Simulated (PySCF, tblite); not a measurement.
# C₅H₁₁BrOSi₂: geometry, infrared bands and NMR shifts

Aim: predict the infrared bands and NMR shifts of C₅H₁₁BrOSi₂ (`[SiH3]O/C(Br)=C\C1C[SiH2]C1`).

Computed with tblite 0.8.0 and PySCF 2.14.0, with density-fitted response routines of our own, on a single molecule in the gas phase. Atoms are numbered from 0 throughout.

## (1) The molecule as given

20 atoms, charge 0, multiplicity 1; geometry from: force field or distance geometry start.

Bonds of the start (Å): Si0–O1 1.67, O1–C2 1.40, C2–Br3 1.87, C2–C4 1.36, C4–C5 1.50, C5–C6 1.57, C6–Si7 1.90, Si7–C8 1.89, C8–C5 1.58, Si0–H9 1.47, Si0–H10 1.48, Si0–H11 1.48, C4–H12 1.09, C5–H13 1.10, C6–H14 1.09, C6–H15 1.11, Si7–H16 1.48, Si7–H17 1.49, C8–H18 1.09, C8–H19 1.10.

## (2) Optimising the geometry with GFN2-xTB

What the job is given:

```
{"job": {"kind": "relax", "xc": "GFN2-xTB", "basis": "xTB"}, "charge": 0, "multiplicity": 1}
Si     2.982700     0.297000    -1.291100
O      1.583200    -0.614700    -1.273300
C      1.316500    -1.454100    -0.187500
Br     2.475800    -2.854100     0.245500
C      0.131500    -1.355700     0.462900
C     -0.881100    -0.315900     0.090400
C     -2.256800    -0.490900     0.824800
Si    -2.451100     1.394400     0.772600
C     -0.580400     1.098700     0.714900
H      4.157800    -0.551600    -1.551200
H      3.141000     1.007700     0.002200
H      2.865300     1.310000    -2.368600
H     -0.116300    -2.041400     1.269200
H     -1.005800    -0.283000    -1.004500
H     -3.012000    -1.051600     0.274500
H     -2.205700    -0.869300     1.867400
H     -2.962100     2.011600     2.022700
H     -3.024600     1.884900    -0.510000
H     -0.034100     1.792900     0.074700
H     -0.128800     1.095800     1.717200
```

Run with:

```sh
$ OMP_NUM_THREADS=1 python probes_run.py task.json out
```

This one command runs all jobs of the session in turn.

Standard output:

```text
step      E/eV     max force
  0    -759.79306    2.524
  1    -759.98579    1.184
  2    -760.10965    1.010
  3    -760.16681    0.634
  4    -760.20494    0.385
  5    -760.22194    0.382
  6    -760.24483    0.377
  7    -760.25928    0.423
  8    -760.27277    0.267
  9    -760.28179    0.223
 10    -760.28935    0.172
 11    -760.29516    0.223
 12    -760.29933    0.176
 13    -760.30236    0.113
 14    -760.30509    0.115
 15    -760.30751    0.134
 16    -760.30973    0.124
 17    -760.31177    0.124
 18    -760.31355    0.101
 19    -760.31511    0.117
 20    -760.31664    0.130
 21    -760.31833    0.105
 22    -760.32028    0.091
 23    -760.32239    0.104
 24    -760.32459    0.099
 25    -760.32716    0.121
 26    -760.33042    0.187
 27    -760.33419    0.213
 28    -760.33783    0.162
 29    -760.34096    0.110
 30    -760.34351    0.111
 31    -760.34550    0.099
 32    -760.34698    0.102
 33    -760.34817    0.103
 34    -760.34932    0.082
 35    -760.35039    0.067
 36    -760.35120    0.055
 37    -760.35177    0.046
 38    -760.35224    0.057
 39    -760.35278    0.056
 40    -760.35348    0.072
 41    -760.35440    0.080
 42    -760.35556    0.079
 43    -760.35680    0.067
 44    -760.35781    0.069
 45    -760.35849    0.050
 46    -760.35909    0.055
 47    -760.35981    0.070
 48    -760.36056    0.060
 49    -760.36113    0.049
 50    -760.36150    0.056
 51    -760.36182    0.057
 52    -760.36221    0.060
 53    -760.36261    0.059
 54    -760.36293    0.042
 55    -760.36314    0.038
 56    -760.36334    0.035
 57    -760.36360    0.046
 58    -760.36386    0.046
 59    -760.36407    0.035
 60    -760.36425    0.032
 61    -760.36444    0.033
 62    -760.36465    0.044
 63    -760.36487    0.046
 64    -760.36507    0.033
 65    -760.36527    0.036
 66    -760.36555    0.037
 67    -760.36593    0.044
 68    -760.36641    0.050
 69    -760.36695    0.049
 70    -760.36760    0.053
 71    -760.36836    0.051
 72    -760.36907    0.044
 73    -760.36951    0.036
 74    -760.36974    0.033
 75    -760.36997    0.030
 76    -760.37023    0.036
 77    -760.37045    0.036
 78    -760.37061    0.031
 79    -760.37074    0.024
 80    -760.37088    0.027
 81    -760.37099    0.034
 82    -760.37119    0.033
 83    -760.37133    0.020
 84    -760.37141    0.015
 85    -760.37146    0.018
 86    -760.37150    0.021
 87    -760.37154    0.019
 88    -760.37160    0.014
 89    -760.37165    0.015
 90    -760.37171    0.016
 91    -760.37177    0.017
 92    -760.37183    0.020
 93    -760.37191    0.021
 94    -760.37200    0.022
 95    -760.37214    0.027
 96    -760.37233    0.031
 97    -760.37256    0.034
 98    -760.37280    0.031
 99    -760.37303    0.025
100    -760.37321    0.028
101    -760.37337    0.028
102    -760.37354    0.027
103    -760.37373    0.029
104    -760.37396    0.028
105    -760.37416    0.034
106    -760.37431    0.037
107    -760.37452    0.038
108    -760.37483    0.060
109    -760.37527    0.068
110    -760.37574    0.053
111    -760.37616    0.044
112    -760.37658    0.041
113    -760.37708    0.051
114    -760.37763    0.052
115    -760.37793    0.071
116    -760.37822    0.049
117    -760.37843    0.036
118    -760.37881    0.032
119    -760.37915    0.036
120    -760.37979    0.036
121    -760.38032    0.033
122    -760.38064    0.037
123    -760.38088    0.056
124    -760.38121    0.044
125    -760.38179    0.041
126    -760.38256    0.059
127    -760.38312    0.053
128    -760.38361    0.053
129    -760.38447    0.063
130    -760.38556    0.075
131    -760.38700    0.079
132    -760.38846    0.107
133    -760.38950    0.077
134    -760.39053    0.069
135    -760.39182    0.075
136    -760.39241    0.119
137    -760.39458    0.106
138    -760.39581    0.104
139    -760.39783    0.089
140    -760.39924    0.107
141    -760.40064    0.075
142    -760.40282    0.091
143    -760.40405    0.110
144    -760.40566    0.094
145    -760.40854    0.111
146    -760.40975    0.095
147    -760.41132    0.089
148    -760.41260    0.076
149    -760.41340    0.072
150    -760.41443    0.063
151    -760.41626    0.102
152    -760.41750    0.118
153    -760.41858    0.089
154    -760.41967    0.057
155    -760.42034    0.065
156    -760.42095    0.070
157    -760.42162    0.056
158    -760.42224    0.058
159    -760.42287    0.053
160    -760.42342    0.053
161    -760.42388    0.069
162    -760.42435    0.098
163    -760.42494    0.084
164    -760.42571    0.119
165    -760.42637    0.057
166    -760.42704    0.058
167    -760.42754    0.048
168    -760.42777    0.030
169    -760.42793    0.024
170    -760.42811    0.032
171    -760.42836    0.038
172    -760.42862    0.048
173    -760.42883    0.029
174    -760.42901    0.025
175    -760.42921    0.033
176    -760.42938    0.034
177    -760.42953    0.036
178    -760.42969    0.027
179    -760.42986    0.033
180    -760.43002    0.030
181    -760.43011    0.027
182    -760.43018    0.021
183    -760.43024    0.013
184    -760.43029    0.012
185    -760.43032    0.014
186    -760.43036    0.010
187    -760.43038    0.009
```

Hardware: 1 thread of Arm Neoverse N1, shared host.

The steps of the relaxation: (not every step is listed)

```tsv
step	energy from step 0 (eV)	largest force (eV/Å)
0	0.0000	2.5236
1	-0.1927	1.1842
2	-0.3166	1.0102
3	-0.3738	0.6337
4	-0.4119	0.3854
5	-0.4289	0.3823
6	-0.4518	0.3770
7	-0.4662	0.4232
8	-0.4797	0.2669
25	-0.5341	0.1208
42	-0.5625	0.0789
59	-0.5710	0.0347
76	-0.5772	0.0362
93	-0.5788	0.0205
110	-0.5827	0.0533
127	-0.5901	0.0528
144	-0.6126	0.0936
161	-0.6308	0.0693
178	-0.6366	0.0271
182	-0.6371	0.0206
183	-0.6372	0.0132
184	-0.6372	0.0124
185	-0.6373	0.0141
186	-0.6373	0.0104
187	-0.6373	0.0088
```

Distances of close pairs at the start and the end, largest changes first:

```tsv
bond	before (Å)	after (Å)	change (Å)
O1–C2	1.398	1.320	-0.078
C2–Br3	1.869	1.931	+0.062
Si0–O1	1.670	1.638	-0.032
Si0–H11	1.484	1.453	-0.031
C2–C4	1.355	1.326	-0.029
C5–C8	1.575	1.548	-0.027
Si7–H17	1.488	1.463	-0.025
Si7–H16	1.485	1.462	-0.023
```

The end geometry stands in the next job.

## (3) Harmonic vibrations with GFN2-xTB

What the job is given:

```
{"job": {"kind": "ir", "xc": "GFN2-xTB", "basis": "xTB"}, "charge": 0, "multiplicity": 1}
Si     3.222190    -0.465162    -1.868929
O      1.863829    -0.350061    -0.960083
C      1.522377    -0.853013     0.211946
Br     2.830609    -2.011277     1.033239
C      0.379399    -0.625894     0.845559
C     -0.698823     0.252154     0.311685
C     -2.059545    -0.468315     0.142292
Si    -2.972553     0.995516     0.963058
C     -1.128380     1.372571     1.290104
H      3.471634    -1.862738    -2.213614
H      4.356228     0.089386    -1.132493
H      2.758501     0.355862    -2.973863
H      0.200859    -1.095261     1.800818
H     -0.376281     0.680489    -0.638671
H     -2.287690    -0.731818    -0.887547
H     -2.094689    -1.386499     0.726689
H     -3.811950     0.698330     2.122478
H     -3.637330     1.913306     0.038338
H     -0.732245     2.351966     1.033757
H     -0.811286     1.151138     2.307965
```

Standard output:

```text
mode    cm-1     km/mol
  1      26.5      0.10
  2      42.9      0.22
  3      59.2      0.94
  4      85.5      0.22
  5      95.6      0.49
  6     132.6      1.80
  7     162.0      0.07
  8     211.8      0.53
  9     341.9      6.20
 10     377.7      1.96
 11     396.6     14.31
 12     437.8     20.53
 13     450.4      0.70
 14     513.4      8.81
 15     514.4     26.32
 16     602.6     51.29
 17     612.7    154.62
 18     621.0     19.38
 19     652.6     55.82
 20     694.8     20.36
 21     721.6     99.30
 22     743.2    171.92
 23     758.6     47.89
 24     773.9    397.29
 25     796.1    192.08
 26     801.4     70.11
 27     816.5    407.97
 28     821.5     15.27
 29     833.3    105.47
 30     929.4     38.58
 31    1014.5      0.50
 32    1053.8      4.93
 33    1077.7     11.61
 34    1121.1    285.68
 35    1185.0     42.69
 36    1185.5      6.57
 37    1192.3     18.66
 38    1257.5     46.41
 39    1259.3      2.59
 40    1341.7     57.57
 41    1471.3      3.10
 42    1475.8      0.03
 43    1697.6    191.53
 44    2266.0    438.96
 45    2272.4    256.91
 46    2273.8    294.66
 47    2294.4    139.10
 48    2367.4    279.26
 49    2975.3      7.15
 50    2995.5      0.62
 51    3000.7     78.17
 52    3014.8     40.85
 53    3017.5     14.36
 54    3094.0     22.12
```

Hardware: 1 thread of Arm Neoverse N1, shared host.

The strongest bands and the atoms that carry them (share of the mass-weighted mode):

```tsv
cm⁻¹	km/mol	atoms
774	397.3	H16 26 %, H17 18 %, Si7 15 %
796	192.1	H9 40 %, H10 38 %
816	408.0	H10 16 %, H9 16 %, H11 14 %, C8 10 %
1121	285.7	O1 48 %, H12 21 %, C4 11 %
2266	439.0	H17 75 %, H16 21 %
2272	256.9	H16 76 %, H17 21 %
2274	294.7	H10 60 %, H9 36 %
2367	279.3	H11 97 %
```

## (4) Nuclear shieldings: PBE0/pcSseg-1

Same as in step 3 but for these lines:

```diff
@@ -1,2 +1,2 @@
-{"job": {"kind": "ir", "xc": "GFN2-xTB", "basis": "xTB"}, "charge": 0, "multiplicity": 1}
+{"job": {"kind": "nmr", "xc": "PBE0", "basis": "pcSseg-1"}, "charge": 0, "multiplicity": 1}
 Si     3.222190    -0.465162    -1.868929
```

Level: GIAO PBE0/pcSseg-1 NMR shielding, non-relativistic, gas phase.

Standard output:

```text
coarse grid: 78432 points
cycle   1  E = -3424.1778776719  dE = -2.341e-02  |g| = 1.006e+00  |ddm| = 4.265e+00
cycle   2  E = -3424.0258161196  dE =  1.521e-01  |g| = 1.186e+00  |ddm| = 1.598e+00
cycle   3  E = -3424.2892436208  dE = -2.634e-01  |g| = 2.369e-01  |ddm| = 1.266e+00
cycle   4  E = -3424.3006891668  dE = -1.145e-02  |g| = 5.246e-02  |ddm| = 2.452e-01
cycle   5  E = -3424.3010904627  dE = -4.013e-04  |g| = 2.541e-02  |ddm| = 5.899e-02
cycle   6  E = -3424.3012302417  dE = -1.398e-04  |g| = 6.987e-03  |ddm| = 2.664e-02
cycle   7  E = -3424.3012409485  dE = -1.071e-05  |g| = 1.473e-03  |ddm| = 7.496e-03
cycle   8  E = -3424.3012414291  dE = -4.806e-07  |g| = 3.435e-04  |ddm| = 1.550e-03
final grid: 163272 points
cycle   9  E = -3424.3012883638  dE = -7.711e-08  |g| = 3.867e-04  |ddm| = 2.737e-03
cycle  10  E = -3424.3012883393  dE =  2.449e-08  |g| = 4.990e-04  |ddm| = 9.331e-04
cycle  11  E = -3424.3012884002  dE = -6.091e-08  |g| = 5.069e-05  |ddm| = 5.217e-04
cycle  12  E = -3424.3012884008  dE = -5.421e-10  |g| = 1.655e-05  |ddm| = 6.405e-05
converged SCF energy = -3424.3012884008

GIAO shielding tensors (ppm)
atom      isotropic    diamagn.    paramagn.     s11        s22        s33       span
  0 Si     389.167     880.523    -491.355    356.954    360.693    449.855     92.901
  1 O      214.464     402.750    -188.285    135.494    247.105    260.793    125.298
  2 C       41.403     248.025    -206.622    -35.151     62.335     97.026    132.177
  3 Br    2006.956    3123.524   -1116.568   1391.728   1664.382   2964.757   1573.030
  4 C       58.949     255.693    -196.744    -35.316    102.194    109.969    145.286
  5 C      153.401     244.341     -90.940    131.681    160.176    168.347     36.666
  6 C      167.397     251.119     -83.722    144.007    157.325    200.858     56.851
  7 Si     395.558     880.733    -485.175    354.778    405.480    426.415     71.637
  8 C      167.500     251.350     -83.850    144.592    156.891    201.017     56.426
  9 H       26.643      28.723      -2.080     22.870     25.512     31.547      8.678
 10 H       26.696      28.698      -2.002     23.027     25.319     31.742      8.714
 11 H       26.961      29.824      -2.863     22.877     25.771     32.235      9.358
 12 H       26.583      33.168      -6.584     22.777     23.378     33.595     10.818
 13 H       28.211      33.675      -5.464     24.388     27.515     32.730      8.342
 14 H       29.985      30.899      -0.914     26.011     27.739     36.205     10.194
 15 H       30.407      31.372      -0.965     26.807     29.852     34.562      7.755
 16 H       27.070      28.988      -1.918     23.764     24.808     32.640      8.876
 17 H       27.111      29.151      -2.040     24.152     25.131     32.050      7.898
 18 H       29.995      30.781      -0.786     26.052     27.674     36.259     10.206
 19 H       30.420      31.329      -0.909     26.818     29.824     34.618      7.799
```

Wall time 2.4 min (1 thread of Arm Neoverse N1, shared host); peak memory 1.1 GiB.

The references, computed at this level on geometries of the same kind, shield at (ppm): ¹H TMS 31.72, ¹³C TMS 186.9, ²⁹Si TMS 349.2, ¹⁷O H2O 336.1, ⁷⁹Br HBr 2622. Their shielding less the atom's gives the shift. The references are single molecules in the gas phase, so shifts against H2O, NH3, PH3, H3PO4 or CFCl3 are not on the usual liquid scales and can be off by tens of ppm. Atoms listed in one row are averaged.

```tsv
atoms	environment	σ (ppm)	δ (ppm)	δ scaled to CDCl3
C2	alkene carbon bearing oxygen	41.4	145.5	125.3
C4	β carbon of an enol-ether or enamine type C=C	58.9	128.0	123.0
C5	allylic sp3 CH	153.4	33.5	30.8
C6, C8	sp3 CH2 bonded to Si	167.4	19.5	17.1
H12	hydrogen on a β carbon of an enol-ether or enamine type C=C	26.58	5.13	4.95
H9, H10, H11	hydrogen on a silicon bonded to O	26.77	4.95	–
H16	hydrogen on a silicon bonded to 2 C, in a 4-membered ring	27.07	4.65	–
H17	hydrogen on a silicon bonded to 2 C, in a 4-membered ring	27.11	4.61	–
H13	hydrogen on an allylic sp3 CH	28.21	3.51	3.41
H14, H18	hydrogen on an sp3 CH2 bonded to Si	29.99	1.73	1.73
H15, H19	hydrogen on an sp3 CH2 bonded to Si	30.41	1.30	1.33
Si0	silicon bonded to O, 3 H	389.2	-40.0	–
Si7	silicon bonded to 2 C, 2 H, in a 4-membered ring	395.6	-46.4	–
O1	oxygen bonded to C, Si	214.5	121.6	–
Br3	bromine bonded to C	2007	615	–
```

The scaled column applies a straight-line fit of computed shieldings to shifts measured in CDCl3, with any fitted terms for Cl, Br or S neighbours (root-mean-square error 0.16 ppm for H, 1.9 ppm for C).

Charges from the same density, by scheme (e):

```tsv
atoms	Mulliken	IAO	Hirshfeld	ESP fit
Si0	0.69	0.86	0.38	0.63
O1	-0.58	-0.56	-0.18	-0.21
C2	0.25	0.13	0.07	-0.01
Br3	-0.15	-0.03	-0.02	-0.05
C4	-0.05	-0.21	-0.09	-0.48
C5	-0.29	-0.10	-0.02	0.76
C6, C8	-0.42	-0.54	-0.16	-0.57
Si7	0.63	0.73	0.35	0.51
```

Mayer bond orders: Si0–O1 0.85, O1–C2 1.04, C2–Br3 1.01, C2–C4 1.73, C4–C5 0.99, C5–C6 0.96, C6–Si7 0.94, Si7–C8 0.94, C8–C5 0.96.

Ring of atoms C5, C6, Si7, C8: NICS(0) 0.8, NICS(1) -0.6, NICS(1)zz 5.6 ppm (means of both faces).

The fields below are evaluated on a grid from the run's orbitals.

Frontier orbitals at PBE0/pcSseg-1, with the share of their density that lies nearest to each atom:

```tsv
orbital	energy (eV)	lies on
HOMO	-6.53	C4 31 %; C2 20 %; Br3 17 %
LUMO	-0.19	Br3 32 %; C2 22 %; Si0 10 %
```

ELF in a plane through or near 12 of the atoms.

Ten even steps from ' ' (0.00) to '@' (1.00):
```
                                                        
                ..::..                                  
              ..==++++--                                
          ..--++##%%%%++                                
          --##**----%%==  ++@@@@::                      
          ++%%++==##**..  @@@@@@==                      
          ==%%%%::::##::::@@@@@@..        ==%%**..      
            ==##****##++**--##==        ::@@@@@@##      
                  --  --%%::++++::    ..**@@@@@@@@..    
        ::==..::**##%%----**%%::==..::....%%@@@@@@..    
      ..--::::  %%++**--  ==++##==::::==%%::@@%%++      
        ::  ******##%%++  @@@@%%==....::==..==..        
        ..--::--::::++..  @@@@@@::  ..**@@@@@@::        
        ..@@@@@@##        @@@@##    ::%%@@@@@@**        
        --@@@@@@@@==      ..::      ..@@@@@@@@**        
        ::@@@@@@@@##                ..##@@@@@@..        
          ==@@@@**..                    ::::            
                                                        
                                                        
                                                        
```
The map spans 14.0 Å across and 10.0 Å up, centred on the molecule. Atoms in the plane (x, y in Å): Si0 (-3.7, -0.7), O1 (-2.2, -0.3), C2 (-1.5, 0.8), Br3 (-2.7, 2.4), C4 (-0.2, 1.0), C5 (0.8, -0.1), Si7 (3.2, -0.4), H11 (-3.5, -2.2), H12 (0.2, 2.0), H13 (0.2, -1.1), H16 (4.3, 0.5), H17 (3.7, -1.8).

On the surface of density 0.002 e/bohr³ the electrostatic potential runs from -0.56 V near C4 to 1.21 V near H9.

## (5) Outcome

```
                                                               quantity                                         value
                              strongest single infrared mode (GFN2-xTB)                         2266 cm⁻¹, 439 km/mol
                                           zero-point energy (GFN2-xTB)                                 87.1 kcal/mol
¹³C shifts against TMS (PBE0/pcSseg-1, means over atoms taken as alike)                  145.5, 128.0, 33.5, 19.5 ppm
 ¹H shifts against TMS (PBE0/pcSseg-1, means over atoms taken as alike)  5.13, 4.95, 4.65, 4.61, 3.51, 1.73, 1.30 ppm
                                ²⁹Si shifts against TMS (PBE0/pcSseg-1)                              -40.0, -46.4 ppm
                                 ¹⁷O shifts against H2O (PBE0/pcSseg-1)                                     121.6 ppm
                                ⁷⁹Br shifts against HBr (PBE0/pcSseg-1)                                       615 ppm
                                  surface potential, least and greatest                            -0.56 V and 1.21 V
```

**Reading.** Relaxing lowered the energy by 0.637 eV in 187 steps; the close pair that moved most is O1–C2, from 1.398 to 1.320 Å. All 54 modes are real, so the xTB geometry is a minimum. The strongest single mode, at 2266 cm⁻¹, moves mainly H17. Unscaled tight-binding wavenumbers are off by several per cent, some by more. Its intensities can rank the bands wrongly. C2 stands next to heavy halogen, whose spin-orbit shielding this run leaves out, so the computed shift lies too far downfield, most of all for carbon beside Br or I. C2 (alkene carbon bearing oxygen) lies farthest downfield among carbon, at 145.5 ppm; an sp2 carbon further deshielded by the attached heteroatom. The most deshielded hydrogen is H12 (hydrogen on a β carbon of an enol-ether or enamine type C=C), at 5.13 ppm: a vinylic proton, deshielded by the sp2 carbon and the C=C anisotropy. At PBE0/pcSseg-1: Shielding is most anisotropic at Br3 (span 1573 ppm, paramagnetic term -1117 ppm). Spin-orbit coupling is left out, which matters for shieldings and couplings at and beside the heavy atoms.
